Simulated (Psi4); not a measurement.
**One shape, several levels: C2H3I (vinyl iodide)**

Aim: a comparison of 6 runs (HF/STO-3G, HF/def2-SVP, wB97X-D3(BJ)/STO-3G, wB97X-3c/vDZP, TPSSh/def2-SVP, N12/DZVP) of C2H3I (vinyl iodide). 

Program for the calculation: Psi4 1.11.

2 further runs of the same task are left out: 1 that didn't finish, 1 set aside as unsound or not needed.

**1. The system as given**

C2H3I: 6 atoms, total charge 0, spin state singlet. SMILES: `C=CI`. The coordinates come from a GFN2-xTB relaxation.

Bond lengths: C1–C2 1.314 Å, C2–I3 2.108 Å, C1–H4 1.077 Å, C1–H5 1.078 Å, C2–H6 1.077 Å. Angles: C1–C2–I3 123.3°, C1–C2–H6 124.0°, I3–C2–H6 112.7°, C2–C1–H4 122.8°, C2–C1–H5 120.5°, H4–C1–H5 116.7°.

**2. Energy and forces at HF/STO-3G (run 1)**

Input file calc.py:

```python
import psi4

psi4.set_memory('1600 MB')
psi4.set_num_threads(1)
psi4.set_output_file('run.log', False)

m = psi4.geometry("""
0 1
C
C 1 1.314305
I 2 2.107518 1 123.33274
H 1 1.076507 2 122.8109 3 -0.02707
H 1 1.077866 4 116.72706 2 179.99409
H 2 1.076568 1 123.95281 4 179.96704
symmetry c1
""")

psi4.set_options({
    'basis': 'STO-3G',
    'puream': True,
    'e_convergence': 1e-09,
    'd_convergence': 1e-08,
    'scf_type': 'pk',
})

result = psi4.gradient('scf')
print('gradient / Eh bohr^-1')
print(result.np.round(6))
```

On the command line:

```sh
$ python calc.py
```

run.log:

```text
[...]
  Running in c1 symmetry.
[...]
  Nuclear repulsion =  189.957764101627220
[...]
  Multiplicity = 1
[...]
  Nalpha       = 34
  Nbeta        = 34
[...]
    Number of basis functions: 40
[...]
   @RHF iter   1: -6927.13742562125935   -2.61669e+00   5.94905e-03 DIIS/ADIIS
[...]
   @RHF iter  10: -6927.19399124093252   -1.81899e-12   1.46972e-09 DIIS
[...]
    Orbital Energies [Eh]
    ---------------------
    Doubly Occupied:
       1A   -1164.427985     2A   -177.167906     3A   -168.450337
       4A   -168.449559     5A   -168.449537     6A    -35.614050
       7A    -32.551738     8A    -32.547806     9A    -32.547709
      10A    -23.368161    11A    -23.367139    12A    -23.367044
      13A    -23.363628    14A    -23.363627    15A    -11.057742
      16A    -11.044749    17A     -6.556667    18A     -5.167311
      19A     -5.152237    20A     -5.151912    21A     -1.973323
      22A     -1.967765    23A     -1.967517    24A     -1.954099
      25A     -1.954098    26A     -1.012272    27A     -0.780293
      28A     -0.667260    29A     -0.594221    30A     -0.535248
      31A     -0.384617    32A     -0.382740    33A     -0.280036
      34A     -0.265155
[...]
  @RHF Final Energy: -6927.19399124093252
   => Energetics <=
    Nuclear Repulsion Energy =            189.9577641016272196
    One-Electron Energy =               -9922.5325353154039476
    Two-Electron Energy =                2805.3807799728442660
    Total Energy =                      -6927.1939912409325188
[...]
 Multipole Moments:
 ------------------------------------------------------------------------------------
     Multipole            Electronic (a.u.)      Nuclear  (a.u.)        Total (a.u.)
 ------------------------------------------------------------------------------------
 L = 1.  Multiply by 2.5417464519 to convert [e a0] to [Debye]
 Dipole X            :         -0.0001328            0.0001883            0.0000555
 Dipole Y            :        -10.6531534           11.1503031            0.4971496
 Dipole Z            :         11.3845352          -11.7464720           -0.3619368
 Magnitude           :                                                    0.6149439
[...]
  -Total Gradient:
     Atom            X                  Y                   Z
    ------   -----------------  -----------------  -----------------
       1       -0.000007988449    -0.005244972007    -0.018227783242
       2       -0.000016722228     0.022748484727     0.003646134649
       3       -0.000009796364    -0.008701096315     0.005577348456
       4        0.000025252525     0.003595580977     0.003629155173
       5       -0.000017666283    -0.003778604065     0.004058909229
       6        0.000026920798    -0.008619393293     0.001316235351
[...]
```

Standard output:

```text
gradient / Eh bohr^-1
[[-8.0000e-06 -5.2450e-03 -1.8228e-02]
 [-1.7000e-05  2.2748e-02  3.6460e-03]
 [-1.0000e-05 -8.7010e-03  5.5770e-03]
 [ 2.5000e-05  3.5960e-03  3.6290e-03]
 [-1.8000e-05 -3.7790e-03  4.0590e-03]
 [ 2.7000e-05 -8.6190e-03  1.3160e-03]]
```

It took 2.5 s on 1 thread of Intel Xeon at 2.60GHz (Ice Lake), shared host; peak memory 0.19 GiB.

**3. A single-point energy at HF/def2-SVP (core potential) (run 2)**

Input file job.dat:

```
memory 1.6 GB

molecule {
  0 1
  C     -0.623630     0.074510    -0.453950
  C      0.367050     0.159830     0.405510
  I      1.855940    -1.318090     0.606980
  H     -0.746580    -0.761190    -1.121300
  H     -1.360720     0.858360    -0.517770
  H      0.507930     0.986570     1.080530
  symmetry c1
  no_reorient
  no_com
}

set globals {
  basis def2-SVP
  reference rhf
  puream true
  e_convergence 1e-09
  d_convergence 1e-08
  scf_type pk
}

e_tot, wfn = energy('scf', return_wfn=True)
```

On the command line:

```sh
$ psi4 -n 1 job.dat job.out
```

job.out:

```text
[...]
    !!!  WARNING: ECP capability is in beta. Please check occupations closely.  !!!
[...]
  Running in c1 symmetry.
[...]
  Nuclear repulsion =  104.687587581209129
[...]
  Multiplicity = 1
[...]
  Nalpha       = 20
  Nbeta        = 20
[...]
    Number of basis functions: 69
[...]
   @RHF iter   1:  -373.93192405140252   -3.74444e+00   5.72912e-03 ADIIS/DIIS
[...]
   @RHF iter  12:  -374.04146100720845   -3.52429e-12   4.68982e-09 DIIS
[...]
    Orbital Energies [Eh]
    ---------------------
    Doubly Occupied:
       1A    -11.292407     2A    -11.258075     3A     -7.734453
       4A     -5.591221     5A     -5.578580     6A     -5.578562
       7A     -2.286896     8A     -2.281169     9A     -2.281124
      10A     -2.268156    11A     -2.268153    12A     -1.064227
      13A     -0.900124    14A     -0.773474    15A     -0.654770
      16A     -0.600740    17A     -0.464003    18A     -0.444536
      19A     -0.369097    20A     -0.344962
[...]
  @RHF Final Energy:  -374.04146100720845
   => Energetics <=
    Nuclear Repulsion Energy =            104.6875875812091294
    One-Electron Energy =                -829.3886404079792101
    Two-Electron Energy =                 350.6595918195616832
    Total Energy =                       -374.0414610072084542
[...]
 Multipole Moments:
 ------------------------------------------------------------------------------------
     Multipole            Electronic (a.u.)      Nuclear  (a.u.)        Total (a.u.)
 ------------------------------------------------------------------------------------
 L = 1.  Multiply by 2.5417464519 to convert [e a0] to [Debye]
 Dipole X            :        -82.2139291           81.7488908           -0.4650383
 Dipole Y            :         57.9265787          -57.5657254            0.3608533
 Dipole Z            :        -27.2023056           27.0709315           -0.1313741
 Magnitude           :                                                    0.6031044
[...]
```

Run time: 2.4 s. Hardware: 1 thread of Intel Xeon at 2.60GHz (Ice Lake), shared host; peak memory 0.23 GiB.

Runs 3 to 5 aren't shown in full; the table further down has their settings and results.

**4. The energy at N12/DZVP (run 6)**

Input file job.inp:

```
memory 1600 mb

molecule molecule1 {
  C
  C 1 1.314305
  I 2 2.107518 1 123.33274
  H 1 1.076507 2 122.8109 3 -0.02707
  H 1 1.077866 4 116.72706 2 179.99409
  H 2 1.076568 1 123.95281 4 179.96704
  units angstrom
}

set scf_type pk

energy("n12/DZVP")
```

On the command line:

```sh
$ psi4 -n 1 job.inp job.out
```

job.out:

```text
[...]
  Running in c1 symmetry.
[...]
  Nuclear repulsion =  189.957764101627220
[...]
  Multiplicity = 1
[...]
  Nalpha       = 34
  Nbeta        = 34
[...]
    Number of basis functions: 70
[...]
   @RKS iter   1: -7001.96242463167619   -8.85475e-01   1.31689e-02 DIIS/ADIIS
[...]
   @RKS iter   9: -7002.50310777309824   -5.63377e-08   7.22599e-07 DIIS
[...]
    Orbital Energies [Eh]
    ---------------------
    Doubly Occupied:
       1A   -1162.379375     2A   -175.599392     3A   -165.647505
       4A   -165.645267     5A   -165.645154     6A    -35.433369
       7A    -31.143476     8A    -31.137974     9A    -31.137695
      10A    -22.946022    11A    -22.944933    12A    -22.944753
      13A    -22.941264    14A    -22.941263    15A    -10.014057
      16A     -9.975459    17A     -6.146225    18A     -4.634284
      19A     -4.619758    20A     -4.619180    21A     -1.983643
      22A     -1.979393    23A     -1.979099    24A     -1.967018
      25A     -1.967017    26A     -0.720418    27A     -0.597084
      28A     -0.513468    29A     -0.428850    30A     -0.389264
      31A     -0.311032    32A     -0.285265    33A     -0.226834
      34A     -0.213261
[...]
  @RKS Final Energy: -7002.50310777309824
   => Energetics <=
    Nuclear Repulsion Energy =            189.9577641016272196
    One-Electron Energy =               -9994.1045200057160400
    Two-Electron Energy =                2994.7416298826956336
    DFT Exchange-Correlation Energy =    -193.0979817517055608
    Empirical Dispersion Energy =           0.0000000000000000
    VV10 Nonlocal Energy =                  0.0000000000000000
    Total Energy =                      -7002.5031077730982361
[...]
 Multipole Moments:
 ------------------------------------------------------------------------------------
     Multipole            Electronic (a.u.)      Nuclear  (a.u.)        Total (a.u.)
 ------------------------------------------------------------------------------------
 L = 1.  Multiply by 2.5417464519 to convert [e a0] to [Debye]
 Dipole X            :         -0.0001581            0.0001883            0.0000302
 Dipole Y            :        -10.7309542           11.1503031            0.4193488
 Dipole Z            :         11.3973546          -11.7464720           -0.3491175
 Magnitude           :                                                    0.5456523
[...]
```

Run time: 5.4 s. Hardware: 1 thread of Intel Xeon at 2.60GHz (Ice Lake), shared host; peak memory 0.45 GiB.

**5. Overview of the runs**

| run | level | task | core potential | energy (Eh) | dipole moment (D) | HOMO energy (eV) | LUMO energy (eV) | wall time |
| --- | --- | --- | --- | --- | --- | --- | --- | --- |
| 1 | HF/STO-3G | gradient | none | -6927.193991 | 1.56 | -7.22 | 8.14 | 2.5 s |
| 2 | HF/def2-SVP (core potential) | energy | def2 | -374.041461 | 1.53 | -9.39 | 3.12 | 2.4 s |
| 3 | wB97X-D3(BJ)/STO-3G (ZORA) | energy | none | -7162.981641 | 1.58 | -7.48 | 5.44 | 9 s |
| 4 | wB97X-3c/vDZP (core potential) | gradient | vDZP | -24.581448 | 1.35 | -9.39 | 1.27 | 12 s |
| 5 | TPSSh/def2-SVP (core potential) | energy | def2 | -375.543300 | 1.28 | -6.44 | -1.03 | 29 s |
| 6 | N12/DZVP | energy | none | -7002.503108 | 1.39 | -5.80 | -1.41 | 5.4 s |

**6. Results**

```
            quantity           value
 run 6: total energy  -7002.50311 Eh
run 6: dipole moment          1.39 D
  run 6: HOMO energy        -5.80 eV
  run 6: LUMO energy        -1.41 eV
run 6: HOMO–LUMO gap         4.39 eV
```

What this shows: The dipole moment (its size) runs from 1.28 D (TPSSh/def2-SVP) to 1.58 D (wB97X-D3(BJ)/STO-3G). The two ends differ in method and basis and Hamiltonian and core potential. The HOMO–LUMO gap runs from 4.39 eV (N12/DZVP) to 15.36 eV (HF/STO-3G). The two ends differ in method and basis. Totals of different functionals can't be ranked against each other. Some runs of one species differ in core potentials or relativity; totals across that change don't compare. In runs 1, 3 the basis is minimal, so the values are rough. In runs 1, 6 relativity is left out where basis or elements ask for it. All runs together took 60 s, the longest 29 s.
